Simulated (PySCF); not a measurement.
# BNH2Cl2 (SMILES NB(Cl)Cl): HF/cc-pVTZ (density fitting with cc-pvtz-jkfit)

What is the vertical ionisation energy of BNH2Cl2 at HF/cc-pVTZ (density fitting with cc-pvtz-jkfit)? Input form: a Python script.

The calculation is run with PySCF 2.14.0.

2 further runs of the same task are left out: 2 set aside as unsound or not needed.

## Step 1: The structure to begin with

BNH2Cl2 has 6 atoms, charge 0, and is taken as a singlet. SMILES: `NB(Cl)Cl`. Geometry: relaxed at PBE0-D4/def2-TZVP.

Bond lengths: N1–B2 1.384 Å, B2–Cl3 1.761 Å, B2–Cl4 1.761 Å, N1–H5 1.005 Å, N1–H6 1.005 Å. Angles: N1–B2–Cl3 120.3°, N1–B2–Cl4 120.3°, Cl3–B2–Cl4 119.5°, B2–N1–H5 122.3°, B2–N1–H6 122.3°, H5–N1–H6 115.3°.

## Step 2: The energy at HF/cc-pVTZ (density fitting with cc-pvtz-jkfit)

The input, input.py:

```python
# NB(Cl)Cl
from pyscf import gto

mol = gto.Mole()
mol.atom = '''
N        0.479500       0.537500       0.353200
B       -0.329000      -0.400500      -0.264400
Cl      -2.038200      -0.065500      -0.525000
Cl       0.342900      -1.939100      -0.796300
H        1.458300       0.378700       0.517300
H        0.128700       1.425000       0.668800
'''
mol.max_memory = 1860
mol.verbose = 4
mol.spin = 0
mol.basis = 'cc-pvtz'
mol.charge = 0
mol.build()

hf = mol.RHF()
hf = hf.density_fit(auxbasis='cc-pvtz-jkfit')
hf.conv_tol = 1e-10
hf.kernel()
if not hf.converged:
    hf = hf.newton().run(hf.mo_coeff, hf.mo_occ)

energy = hf.e_tot
print('E(%s) = %.9f' % ('HF', energy))
```

On the command line:

```
OMP_NUM_THREADS=1 python input.py
```

Standard output:

```text
PySCF version 2.14.0

[INPUT] num. atoms = 6
[INPUT] num. electrons = 48
[INPUT] charge = 0
[INPUT] spin (= nelec alpha-beta = 2S) = 0
[INPUT] symmetry False subgroup None
[INPUT] Mole.unit = angstrom
[INPUT] Symbol           X                Y                Z      unit          X                Y                Z       unit  Magmom
[INPUT]  1 N      0.479500000000   0.537500000000   0.353200000000 AA    0.906123676729   1.015727791954   0.667451267196 Bohr   0.0
[INPUT]  2 B     -0.329000000000  -0.400500000000  -0.264400000000 AA   -0.621719894982  -0.756835312888  -0.499643587335 Bohr   0.0
[INPUT]  3 Cl    -2.038200000000  -0.065500000000  -0.525000000000 AA   -3.851639787089  -0.123777061159  -0.992106215397 Bohr   0.0
[INPUT]  4 Cl     0.342900000000  -1.939100000000  -0.796300000000 AA    0.647987088113  -3.664367928144  -1.504788912991 Bohr   0.0
[INPUT]  5 H      1.458300000000   0.378700000000   0.517300000000 AA    2.755787607453   0.715639283373   0.977555324238 Bohr   0.0
[INPUT]  6 H      0.128700000000   1.425000000000   0.668800000000 AA    0.243207752232   2.692859727505   1.263848832109 Bohr   0.0

nuclear repulsion = 182.134356844609
number of shells = 48
number of NR pGTOs = 234
number of NR cGTOs = 156
basis = cc-pvtz
ecp = {}

******** <class 'pyscf.df.df_jk.DFRHF'> ********
method = DFRHF
initial guess = minao
damping factor = 0
level_shift factor = 0
DIIS = <class 'pyscf.scf.diis.CDIIS'>
diis_start_cycle = 1
diis_space = 8
diis_damp = 0
SCF conv_tol = 1e-10
SCF conv_tol_grad = None
SCF max_cycles = 50
direct_scf = False
Set gradient conv threshold to 1e-05
Initial guess from minao.
******** <class 'pyscf.df.df.DF'> ********
auxbasis = cc-pvtz-jkfit
init E= -1000.10758277731
  HOMO = -0.32619660658497  LUMO = 0.0964647648158217  gap/eV = 11.50120
cycle= 1 E= -999.454032775399  delta_E= 0.654  |g|= 0.407  |ddm|=  1.6
  HOMO = -0.440961548658455  LUMO = 0.111500942069028  gap/eV = 15.03327
cycle= 2 E= -999.499765847419  delta_E= -0.0457  |g|= 0.193  |ddm|= 0.422
  HOMO = -0.437534221803041  LUMO = 0.131398420851855  gap/eV = 15.48145
cycle= 3 E= -999.509260814201  delta_E= -0.00949  |g|= 0.0441  |ddm|= 0.121
  HOMO = -0.43961559462907  LUMO = 0.134513922587072  gap/eV = 15.62286
cycle= 4 E= -999.510069929828  delta_E= -0.000809  |g|= 0.00817  |ddm|= 0.0513
  HOMO = -0.438514398892001  LUMO = 0.134209859432707  gap/eV = 15.58462
cycle= 5 E= -999.510109894887  delta_E= -4e-05  |g|= 0.00253  |ddm|= 0.0111
  HOMO = -0.439028001632723  LUMO = 0.134084332121551  gap/eV = 15.59518
cycle= 6 E= -999.510113773023  delta_E= -3.88e-06  |g|= 0.000853  |ddm|= 0.00334
  HOMO = -0.438861485238074  LUMO = 0.134136204438388  gap/eV = 15.59206
cycle= 7 E= -999.510114251788  delta_E= -4.79e-07  |g|= 0.000306  |ddm|= 0.00112
  HOMO = -0.438897152770303  LUMO = 0.134115368161641  gap/eV = 15.59246
cycle= 8 E= -999.510114297164  delta_E= -4.54e-08  |g|= 7.24e-05  |ddm|= 0.000338
  HOMO = -0.438889280674085  LUMO = 0.134118766535584  gap/eV = 15.59234
cycle= 9 E= -999.510114299983  delta_E= -2.82e-09  |g|= 1.85e-05  |ddm|= 8.7e-05
  HOMO = -0.43888923654125  LUMO = 0.134118377060775  gap/eV = 15.59233
cycle= 10 E= -999.510114300216  delta_E= -2.32e-10  |g|= 5.07e-06  |ddm|= 2.44e-05
  HOMO = -0.438889021152803  LUMO = 0.134118088217461  gap/eV = 15.59232
cycle= 11 E= -999.510114300237  delta_E= -2.14e-11  |g|= 1.37e-06  |ddm|= 7.68e-06
  HOMO = -0.438889114797944  LUMO = 0.134117969998778  gap/eV = 15.59232
Extra cycle  E= -999.510114300236  delta_E= 1.36e-12  |g|= 5.87e-07  |ddm|= 1.41e-06
converged SCF energy = -999.510114300236
E(HF) = -999.510114300
```

It took 2.6 s on 1 thread of Arm Neoverse V2, shared host; peak memory 0.2 GiB.

## Step 3: The doublet cation at the same level

The input, run.py:

```python
from pyscf import gto

mol = gto.M(
    atom='''
N      0.479500     0.537500     0.353200
B     -0.329000    -0.400500    -0.264400
Cl    -2.038200    -0.065500    -0.525000
Cl     0.342900    -1.939100    -0.796300
H      1.458300     0.378700     0.517300
H      0.128700     1.425000     0.668800
''',
    basis='cc-pvtz',
    spin=1,
    charge=1,
    max_memory=1860,
    verbose=3,
)

mf = mol.UHF()
mf = mf.density_fit(auxbasis='cc-pvtz-jkfit')
mf.conv_tol = 1e-10
mf.kernel()
if not mf.converged:
    mf = mf.newton().run(mf.mo_coeff, mf.mo_occ)

etot = mf.e_tot
print('E = %.10f Eh' % etot)
```

On the command line:

```
OMP_NUM_THREADS=1 python run.py
```

Standard output:

```text
converged SCF energy = -999.146416666744  <S^2> = 0.76441154  2S+1 = 2.01436
E = -999.1464166667 Eh
```

Wall time 6.6 s (1 thread of Arm Neoverse V2, shared host); peak memory 0.25 GiB.

## Step 4: What came out

Level: HF/cc-pVTZ (density fitting with cc-pvtz-jkfit).

| quantity | value |
| --- | --- |
| singlet BNH2Cl2: total energy | -999.51011 Eh |
| singlet BNH2Cl2: dipole moment | 2.84 D |
| singlet BNH2Cl2: HOMO energy | -11.94 eV |
| singlet BNH2Cl2: LUMO energy | 3.65 eV |
| singlet BNH2Cl2: HOMO–LUMO gap | 15.59 eV |
| doublet cation: total energy | -999.14642 Eh |
| doublet cation: HOMO energy (highest over α and β) | -17.47 eV |
| doublet cation: LUMO energy (lowest over α and β) | -8.14 eV |
| doublet cation: ⟨S²⟩ | 0.764 |
| vertical ionisation energy (to the doublet cation) | 9.897 eV |

What this shows: Removing an electron at fixed nuclei costs 9.90 eV (955 kJ/mol). The negative HOMO energy of the first species, 11.94 eV, lies 2.05 eV above that difference. Mulliken charges (singlet BNH2Cl2) run from -0.26 on N1 to +0.21 on B2; they depend strongly on the basis. Mulliken charges (doublet cation) run from +0.04 on Cl4 to +0.27 on N1; they depend strongly on the basis.
